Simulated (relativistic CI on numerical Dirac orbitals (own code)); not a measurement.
**U⁷²⁺: how the levels respond to the fine-structure constant**

How sensitive are the low transitions of U⁷²⁺ to a change of α? Wanted is q = dE/dx with x = (α/α0)² − 1, for the lowest 30 levels.

Method: Dirac-Coulomb-Breit CI, KLI orbitals optimised for each configuration, derivatives by finite differences. Code: relativistic CI on numerical Dirac orbitals (own code) version 4.

## 1. The system

* ion: U⁷²⁺ (U LXXIII)
* nuclear charge: 92
* electrons: 20
* isotope: A = 238
* first configuration: [Ar] 3d2

The outer shells:

[Ar] 3d2
```
[Ar] core
3d [↑ ][↑ ][  ][  ][  ]
```

## 2. Levels and derivatives

Settings, as recorded:

```ini
atom U  Z=92  charge=72  electrons=20
nucleus A=238  rms_radius_fm=5.8571
hamiltonian dirac-coulomb  breit=on  qed=off  c_scale=1
orbitals kli  potential=per-configuration
slater_scale 1
correlation none
mixing on
configurations
  [Ar] 3d2
  [Ne] 3s2 3p5 3d3
  [Ne] 3s 3p6 3d3
  [Ar] 3d 4s
  [Ar] 3d 4p
  [Ar] 4s2
end
derivatives alpha2 +-0.01
```

On the command line:

```console
$ python run_levels.py task.json out
```

One command runs all members of the session, one after another, from task.json.

Main fields of the result record, rounded:

```text
{
  "status": "converged",
  "levels [i, E_cm, J2, conf, term, w_term]": [
    [0, 0, 4, "3s2 3p6 3d2", "3F", 0.7021],
    [1, 270966.2, 0, "3s2 3p6 3d2", "3P", 0.6504],
    [2, 1646132.5, 6, "3s2 3p6 3d2", "3F", 0.9999],
    [3, 1759321.7, 4, "3s2 3p6 3d2", "3P", 0.4995],
    [4, 1794215.7, 8, "3s2 3p6 3d2", "1G", 0.756],
    [5, 1820499.6, 2, "3s2 3p6 3d2", "3P", 0.9997],
    [6, 2969437.3, 4, "3s2 3p5 3d3", "3D*", 0.2808],
    [7, 3043303.4, 2, "3s2 3p5 3d3", "3P*", 0.2377],
    [8, 3072766, 0, "3s2 3p5 3d3", "3P*", 0.5022],
    [9, 3076273, 6, "3s2 3p5 3d3", "3F*", 0.2557],
    [10, 3377140.2, 8, "3s2 3p6 3d2", "3F", 0.7561],
    [11, 3477243.4, 4, "3s2 3p6 3d2", "1D", 0.4751],
    [12, 3743964.7, 0, "3s2 3p6 3d2", "1S", 0.6506],
    [13, 4510159.9, 6, "3s2 3p5 3d3", "5F*", 0.3807],
    [14, 4569808.4, 8, "3s2 3p5 3d3", "5G*", 0.3367],
    [15, 4589821.7, 4, "3s2 3p5 3d3", "5S*", 0.2332],
    [16, 4631567.8, 4, "3s2 3p5 3d3", "5D*", 0.4064],
    [17, 4643071.8, 2, "3s2 3p5 3d3", "5D*", 0.3953],
    [18, 4645491, 12, "3s2 3p5 3d3", "3H*", 0.4181],
    [19, 4652715.3, 10, "3s2 3p5 3d3", "3G*", 0.336],
    [20, 4669133.4, 6, "3s2 3p5 3d3", "3G*", 0.4229],
    [21, 4670359.7, 0, "3s2 3p5 3d3", "5D*", 0.408],
    [22, 4674711.1, 8, "3s2 3p5 3d3", "3F*", 0.2719],
    [23, 4740675.3, 8, "3s2 3p5 3d3", "3G*", 0.3667],
    [24, 4764453.5, 4, "3s2 3p5 3d3", "3D*", 0.3353],
    [25, 4775749.9, 2, "3s2 3p5 3d3", "3S*", 0.3201],
    [26, 4782198.8, 6, "3s2 3p5 3d3", "3G*", 0.266],
    [27, 4821945.2, 10, "3s2 3p5 3d3", "1H*", 0.3234],
    [28, 4974179.5, 8, "3s2 3p5 3d3", "3F*", 0.455],
    [29, 5019164, 4, "3s2 3p5 3d3", "3P*", 0.2771]
  ],
  "sensitivity [i, q_alpha_cm]": [
    [0, 0],
    [1, 3.348e+04],
    [2, 1.739e+06],
    [3, 1.742e+06],
    [4, 1.732e+06],
    [5, 1.763e+06],
    [6, 2.934e+05],
    [7, 3.222e+05],
    [8, 3.087e+05],
    [9, 2.832e+05],
    [10, 3.476e+06],
    [11, 3.495e+06],
    [12, 3.504e+06],
    [13, 2.017e+06],
    [14, 2.009e+06],
    [15, 2.02e+06],
    [16, 2.038e+06],
    [17, 2.03e+06],
    [18, 1.965e+06],
    [19, 1.99e+06],
    [20, 2.013e+06],
    [21, 2.024e+06],
    [22, 2e+06],
    [23, 2.001e+06],
    [24, 2.019e+06],
    [25, 2.028e+06],
    [26, 2.031e+06],
    [27, 1.991e+06],
    [28, 2.034e+06],
    [29, 2.047e+06]
  ],
  "n_levels_all": 30,
  "configurations [conf, odd, states]": [
    ["3s2 3p6 3d2", 0, 45],
    ["3s2 3p5 3d3", 1, 720],
    ["3s 3p6 3d3", 0, 240],
    ["3s2 3p6 3d 4s", 0, 20],
    ["3s2 3p6 3d 4p", 1, 60],
    ["3s2 3p6 4s2", 0, 1]
  ]
}
```

It took 1.2 s on 1 thread of Neoverse-N1, shared host.

The relative sensitivity K = 2q/E of the transition from the lowest level:

```
                                    level  energy (eV)   q (cm⁻¹)      K
                        3d2 [3d3/2^2] J=0        33.60      33480  0.247
                                  3d2 3F3       204.09  1.739e+06  2.113
                    3d2 [3d3/2 3d5/2] J=2       218.13  1.742e+06  1.981
                    3d2 [3d3/2 3d5/2] J=4       222.45  1.732e+06  1.931
                                  3d2 3P1       225.71  1.763e+06  1.936
           3p5 3d3 [3p3/2^3 3d3/2^3] J=2°       368.16     293400  0.198
           3p5 3d3 [3p3/2^3 3d3/2^3] J=1°       377.32     322200  0.212
           3p5 3d3 [3p3/2^3 3d3/2^3] J=0°       380.97     308700  0.201
           3p5 3d3 [3p3/2^3 3d3/2^3] J=3°       381.41     283200  0.184
                        3d2 [3d5/2^2] J=4       418.71  3.476e+06  2.059
                        3d2 [3d5/2^2] J=2       431.12  3.495e+06  2.010
                        3d2 [3d5/2^2] J=0       464.19  3.504e+06  1.872
     3p5 3d3 [3p3/2^3 3d3/2^2 3d5/2] J=3°       559.19  2.017e+06  0.894
     3p5 3d3 [3p3/2^3 3d3/2^2 3d5/2] J=4°       566.58  2.009e+06  0.879
     3p5 3d3 [3p3/2^3 3d3/2^2 3d5/2] J=2°       569.07  2.020e+06  0.880
3p5 3d3 [3p3/2^3 3d3/2^2 3d5/2] J=2° (ii)       574.24  2.038e+06  0.880
     3p5 3d3 [3p3/2^3 3d3/2^2 3d5/2] J=1°       575.67  2.030e+06  0.874
```

## 3. Results

| quantity | value |
| --- | --- |
| lowest level | 3d2 [3d3/2^2] J=2 |
| largest q in size, lowest 30 levels | 3.504e+06 cm⁻¹ (3d2 [3d5/2^2] J=0) |
| largest K in size within the lowest configuration | 2.11 (3d2 3F3) |

**Reading.** Among these levels the largest q belongs to 3d2 [3d5/2^2] J=0, within the lowest configuration. The fine-structure partner 3F3 has K = 2.11, close to the 2 of an interval that scales as α². K = 2q/E, the relative sensitivity of a level, hangs on the computed energy: between configurations that lie close it can be off by a factor of several.
